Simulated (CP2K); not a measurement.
# IPEA1-xTB run of C3H7B2F (SMILES BB(F)/C=C/C)

Aim: the vertical ionisation energy of C3H7B2F at IPEA1-xTB, from 2 runs. 

The results are computed with CP2K 2026.2.

2 further runs of the same task are left out: 2 set aside as unsound or not needed.

## 1. The system as given

C3H7B2F: 13 atoms, total charge 0, spin state singlet. SMILES: `BB(F)/C=C/C`. Geometry: a rough force-field guess. This is one conformer, not always the lowest.

Bond lengths: B1–B2 1.666 Å, B2–F3 1.415 Å, B2–C4 1.547 Å, C4–C5 1.287 Å, C5–C6 1.519 Å, B1–H7 1.130 Å, B1–H8 1.197 Å, C4–H9 1.153 Å, C5–H10 1.093 Å, C6–H11 1.096 Å, C6–H12 1.112 Å, C6–H13 1.149 Å. Some angles: B1–B2–F3 117.1°, B1–B2–C4 125.1°, F3–B2–C4 117.8°, B2–C4–C5 126.8°, C4–C5–C6 123.6°, B2–B1–H7 122.1°, B2–B1–H8 115.0°, B2–C4–H9 116.2°, C5–C4–H9 116.9°, C4–C5–H10 118.9°.

## 2. Energy and gradient at IPEA1-xTB

Contents of run.inp:

```
&GLOBAL
  PROJECT_NAME run
  RUN_TYPE ENERGY_FORCE
  PRINT_LEVEL MEDIUM
&END GLOBAL

&FORCE_EVAL
  METHOD QUICKSTEP
  &DFT
    &QS
      METHOD XTB
      EPS_DEFAULT 1.0E-10
      &XTB
        GFN_TYPE TBLITE
        &TBLITE
          METHOD IPEA1
        &END TBLITE
        CHECK_ATOMIC_CHARGES F
      &END XTB
    &END QS
    &POISSON
      PERIODIC NONE
      POISSON_SOLVER ANALYTIC
    &END POISSON
    &SCF
      SCF_GUESS ATOMIC
      EPS_SCF 1.0E-06
      MAX_SCF 150
      ADDED_MOS 8
      &DIAGONALIZATION
        ALGORITHM STANDARD
      &END DIAGONALIZATION
      &MIXING
        METHOD DIRECT_P_MIXING
        ALPHA 0.4
      &END MIXING
      &SMEAR ON
        METHOD FERMI_DIRAC
        ELECTRONIC_TEMPERATURE [K] 300
      &END SMEAR
    &END SCF
    &PRINT
      &MOMENTS
        PERIODIC F
        REFERENCE COM
        MAX_MOMENT 1
      &END MOMENTS
      &MO ON
        ENERGIES T
        OCCUPATION_NUMBERS T
        NDIGITS 6
        &EACH
          QS_SCF 0
        &END EACH
        ADD_LAST NUMERIC
      &END MO
      &HIRSHFELD OFF
      &END HIRSHFELD
    &END PRINT
  &END DFT
  &SUBSYS
    &CELL
      ABC 13.4 17.1 11.8
      PERIODIC NONE
    &END CELL
    &COORD
      UNIT bohr
      B     -0.4833919    -5.4834183    -0.6561129
      B      1.0325464    -2.7601340    -0.2091927
      F      3.6934697    -2.8738955     0.0383614
      C     -0.2371606    -0.1307690    -0.0674632
      C      0.8734314     2.0051884     0.2842148
      C     -0.5160842     4.5124770     0.4495658
      H      0.5465088    -7.3495228    -0.7806459
      H     -2.7219615    -5.3006818    -0.9172731
      H     -2.4118575    -0.1029901    -0.1942638
      H      2.9169812     2.0303217     0.5782562
      H      0.8277000     6.0456118     0.8131492
      H     -1.8545772     4.4606985     2.0686832
      H     -1.6268652     4.8811626    -1.3791221
    &END COORD
    &TOPOLOGY
      &CENTER_COORDINATES
      &END CENTER_COORDINATES
    &END TOPOLOGY
  &END SUBSYS
  &PRINT
    &FORCES ON
    &END FORCES
  &END PRINT
&END FORCE_EVAL
```

Run with:

```console
$ OMP_NUM_THREADS=1 cp2k.psmp run.inp > run.out
```

The log of the run:

```text
CP2K| version string:                                       CP2K version 2026.2
 CP2K| Input file name                                                   run.inp

 GLOBAL| Basis set file name                                           BASIS_SET
 GLOBAL| Potential file name                                           POTENTIAL
 GLOBAL| Coordinate file name                                      __STD_INPUT__
 GLOBAL| Method name                                                        CP2K
 GLOBAL| Project name                                                        run
 GLOBAL| Run type                                                   ENERGY_FORCE
 GLOBAL| FFT library                                                       FFTW3
 GLOBAL| Diagonalization library                                       ScaLAPACK
 GLOBAL| Global print level                                               MEDIUM
 GLOBAL| Total number of message passing processes                             1
 GLOBAL| Number of threads for this process                                    1
 GLOBAL| CPU model name                          Intel(R) Xeon(R) Platinum 8488C

 CELL| Volume [angstrom^3]:                                          2703.852000
 CELL| Vector a [angstrom]:      13.400     0.000     0.000   |a| =    13.400000
 CELL| Vector b [angstrom]:       0.000    17.100     0.000   |b| =    17.100000
 CELL| Vector c [angstrom]:       0.000     0.000    11.800   |c| =    11.800000
 CELL| Angle (b,c), alpha [degree]:                                    90.000000
 CELL| Angle (a,c), beta  [degree]:                                    90.000000
 CELL| Angle (a,b), gamma [degree]:                                    90.000000
 CELL| Numerically orthorhombic:                                             YES
 CELL| Periodicity                                                          NONE

 GENERATE|  Preliminary Number of Bonds generated:                             0
 GENERATE|  Achieved consistency in connectivity generation.

                  #####   #####        #     #   #     #       #
                 #     # #     #      #    ##### #     #   # #####  ####
                 #     # #           #       #   ###   #       #   #    #
                 #     #  #####     #        #   #  #  #   #   #   ######
                 #   # #       #   #         #   #   # #   #   #   #
                 #    #  #     #  #          #   #  #  # # #   #    #   #
                  #### #  #####  #           #   ###   ##  #   #     ###

                                   IPEA1-xTB
                                 Version 0.0

 xTB| Parameter file                                             xTB1_parameters
 xTB| Basis expansion STO-NG                                                   6
 xTB| Basis expansion STO-NG for Hydrogen                                      4
 xTB| Repulsive pair potential accuracy                               0.1000E-09
 xTB| Repulsive enhancement factor                                      0.000000
 xTB| Halogen interaction potential                                            T
 xTB| Halogen interaction potential cutoff radius                         20.000
 xTB| Nonbonded interactions                                                   F
 xTB| vdW potential type:                                              DFTD3(BJ)
 xTB| D3 Dispersion: Parameter                                         dftd3.dat
 xTB| Huckel constants ks kp kd                        1.850     2.250     2.000
 xTB| Huckel constants ksp k2sh                                  2.080     2.850
 xTB| Mataga-Nishimoto exponent                                            2.000
 xTB| Repulsion potential exponent                                         1.500
 xTB| Coordination number scaling kcn(s) kcn(p) kc     0.006    -0.003    -0.005
 xTB| Electronegativity scaling                                           -0.007
 xTB| Halogen potential scaling kxr kx2                          1.300     0.440
 xTB| SCC mixer:                                                       AUTO
 xTB| tblite accuracy:                                                 1.000E+00
 xTB| tblite SCC mixer damping:                                            0.400
 xTB| tblite SCC mixer iterations:                                           250
 xTB| tblite SCC mixer memory:                                               250
 xTB| tblite SCC mixer solver:                                         GVD
 xTB| tblite SCC mixer omega0:                                         1.000E-02
 xTB| tblite SCC mixer min weight:                                     1.000E+00
 xTB| tblite SCC mixer max weight:                                     1.000E+05
 xTB| tblite SCC mixer weight factor:                                  1.000E-02

 ATOMIC KIND INFORMATION

  1. Atomic kind: B                                     Number of atoms:       2

     Orbital Basis Set                                                 B _STO-9G

       Number of orbital shell sets:                                           3
       Number of orbital shells:                                               3
       Number of primitive Cartesian functions:                               21
       Number of Cartesian basis functions:                                    5
       Number of spherical basis functions:                                    5
       Norm type:                                                              3

     AE Potential information for                                          Boron
       Gaussian exponent of the core charge distribution:               2.974420
       Electronic configuration (s p d ...):                       2   1   0   0

[... 99 lines left out ...]
 PW_GRID| Volume element (a.u.^3)   8.447         Volume (a.u.^3)     18246.4980
 PW_GRID| Grid span                                                    FULLSPACE

 POISSON| Solver                                                        ANALYTIC
 POISSON| Periodicity                                                       NONE

 Extrapolation method: initial_guess

 Number of electrons:                                                         32
 Number of occupied orbitals:                                                 16
 Number of molecular orbitals:                                                44

 Number of orbital functions:                                                 44
 Number of independent orbital functions:                                     44

 SCF WAVEFUNCTION OPTIMIZATION

  Step     Update method      Time    Convergence         Total energy    Change
  ------------------------------------------------------------------------------
     1 TBLite/Diag 0.40E+00    0.0     0.59274040       -18.8328813582 -1.88E+01
     2 TBLite/Diag 0.40E+00    0.0     0.77670460       -19.3133743722 -4.80E-01
     3 TBLite/Diag 0.40E+00    0.0     0.53809043       -19.6647023295 -3.51E-01
     4 TBLite/Diag 0.40E+00    0.0     0.18721252       -19.7093273867 -4.46E-02
     5 TBLite/Diag 0.40E+00    0.0     0.01196931       -19.7102630197 -9.36E-04
     6 TBLite/Diag 0.40E+00    0.0     0.01354587       -19.7106778544 -4.15E-04
     7 TBLite/Diag 0.40E+00    0.0     0.00222567       -19.7106837181 -5.86E-06
     8 TBLite/Diag 0.40E+00    0.0     0.00222587       -19.7106950917 -1.14E-05
     9 TBLite/Diag 0.40E+00    0.0     0.00031316       -19.7106945973  4.94E-07
    10 TBLite/Diag 0.40E+00    0.0     0.00051263       -19.7106955128 -9.15E-07
    11 TBLite/Diag 0.40E+00    0.0     0.00002002       -19.7106955135 -6.92E-10
    12 TBLite/Diag 0.40E+00    0.0     0.00000832       -19.7106955136 -9.87E-11
    13 TBLite/Diag 0.40E+00    0.0     0.00000391       -19.7106955136 -1.69E-11
    14 TBLite/Diag 0.40E+00    0.0     0.00000174       -19.7106955136 -6.62E-12
    15 TBLite/Diag 0.40E+00    0.0     0.00000005       -19.7106955136  1.07E-14

  *** SCF run converged in    15 steps ***

  Core Hamiltonian energy:                                    -20.04519980762541
  Repulsive potential energy:                                   0.30755777364641
  Electrostatic energy:                                         0.03081615986730
  Self-consistent dispersion energy:                            0.00000000000000
  Non-self consistent dispersion energy:                       -0.00386963946418
  Correction for halogen bonding:                               0.00000000000000
  Electronic entropic energy:                                  -0.00000000000000
  Fermi energy:                                                -0.40699163153792

  Total energy:                                               -19.71069551357588
  Total energy (extrapolated to T->0):                        -19.71069551357588

 MULLIKEN POPULATION ANALYSIS

  # Atom   Element   Kind        Atomic population                    Net charge
       1     B          1                 3.034311                     -0.034311
       2     B          1                 2.948003                      0.051997
       3     F          2                 7.161284                     -0.161284
[... 9 lines of this table left out ...]
      13     H          4                 0.952747                      0.047253
 # Total charge                          32.000000                      0.000000

 TB_DIPOLE| Dipole type                                             non-periodic
 TB_DIPOLE| Ref. Point [Bohr]      13.04978362      16.06476843      10.79943338
 TB_DIPOLE| Moment [a.u.]          -0.48730974       1.29238765       0.10939599
 TB_DIPOLE| Moment [Debye]         -1.23861770       3.28492145       0.27805686
 TB_DIPOLE| Derivative [a.u.]       0.00000000       0.00000000       0.00000000

 MO| EIGENVALUES AND OCCUPATION NUMBERS
 MO|
 MO|  Index      Eigenvalue [a.u.]        Eigenvalue [eV]             Occupation
 MO|      1              -1.024857             -27.887764               2.000000
 MO|      2              -0.877719             -23.883943               2.000000
 MO|      3              -0.791871             -21.547903               2.000000
[... 40 lines of this table left out ...]
 MO|     44             117.981526            3210.440583               0.000000
 MO| Sum:                                                              32.000000
 MO| E(Fermi):           -0.406992 a.u.        -11.074806 eV
 MO| Band gap:            0.096945 a.u.          2.638011 eV

 ENERGY| Total FORCE_EVAL ( QS ) energy [hartree]            -19.710695513575878

 FORCES| Atomic forces [hartree/bohr]
 FORCES|   Atom     x               y               z               |f|
 FORCES|      1 -3.57692209E-02  2.31773248E-02 -2.81241493E-03   4.27145786E-02
 FORCES|      2  5.30092584E-02  1.34445331E-02  7.51998952E-03   5.52022390E-02
 FORCES|      3 -4.17265159E-02  1.36042534E-02 -3.06951838E-03   4.39954518E-02
[... 10 lines of this table left out ...]
 FORCES| Sum     1.87350135E-16  1.09287579E-16  0.00000000E+00
 FORCES| Total atomic force                                       2.16895939E-16

 MEMORY| Estimated peak process memory [MiB]                                 193

 -------------------------------------------------------------------------------
 ----                             MULTIGRID INFO                            ----
 -------------------------------------------------------------------------------
 total grid count     :          5550              cutoff [a.u.]            1.00

 -------------------------------------------------------------------------------
 -                                                                             -
 -                                T I M I N G                                  -
 -                                                                             -
 -------------------------------------------------------------------------------
 SUBROUTINE                       CALLS  ASD         SELF TIME        TOTAL TIME
                                MAXIMUM       AVERAGE  MAXIMUM  AVERAGE  MAXIMUM
 CP2K                                 1  1.0    0.004    0.004    0.058    0.058
 qs_forces                            1  2.0    0.000    0.000    0.046    0.046
 qs_energies                          1  3.0    0.000    0.000    0.038    0.038
 scf_env_do_scf                       1  4.0    0.000    0.000    0.033    0.033
 scf_env_do_scf_inner_loop           15  5.0    0.002    0.002    0.032    0.032
 qs_scf_new_mos                      15  6.0    0.000    0.000    0.027    0.027
 cp_dbcsr_plus_fm_fm_t               17  7.9    0.000    0.000    0.014    0.014
 calculate_dm_sparse                 16  7.0    0.000    0.000    0.013    0.013
 dbcsr_multiply_generic              17  8.9    0.001    0.001    0.010    0.010
 qs_init_subsys                       1  2.0    0.002    0.002    0.007    0.007
 eigensolver                         16  7.0    0.000    0.000    0.007    0.007
 copy_dbcsr_to_fm                    31  7.4    0.000    0.000    0.007    0.007
 dbcsr_complete_redistribute         65  9.2    0.003    0.003    0.006    0.006
 build_tblite_matrices                2  4.0    0.003    0.003    0.006    0.006
 cp_fm_syevd                         16  8.0    0.000    0.000    0.005    0.005
 -------------------------------------------------------------------------------

 -------------------------------------------------------------------------------
```

It took 0.93 s on 1 thread of Intel Xeon Platinum 8488C (Sapphire Rapids), shared host; peak memory 0.19 GiB.

(Part 1 of 2 ends here.)
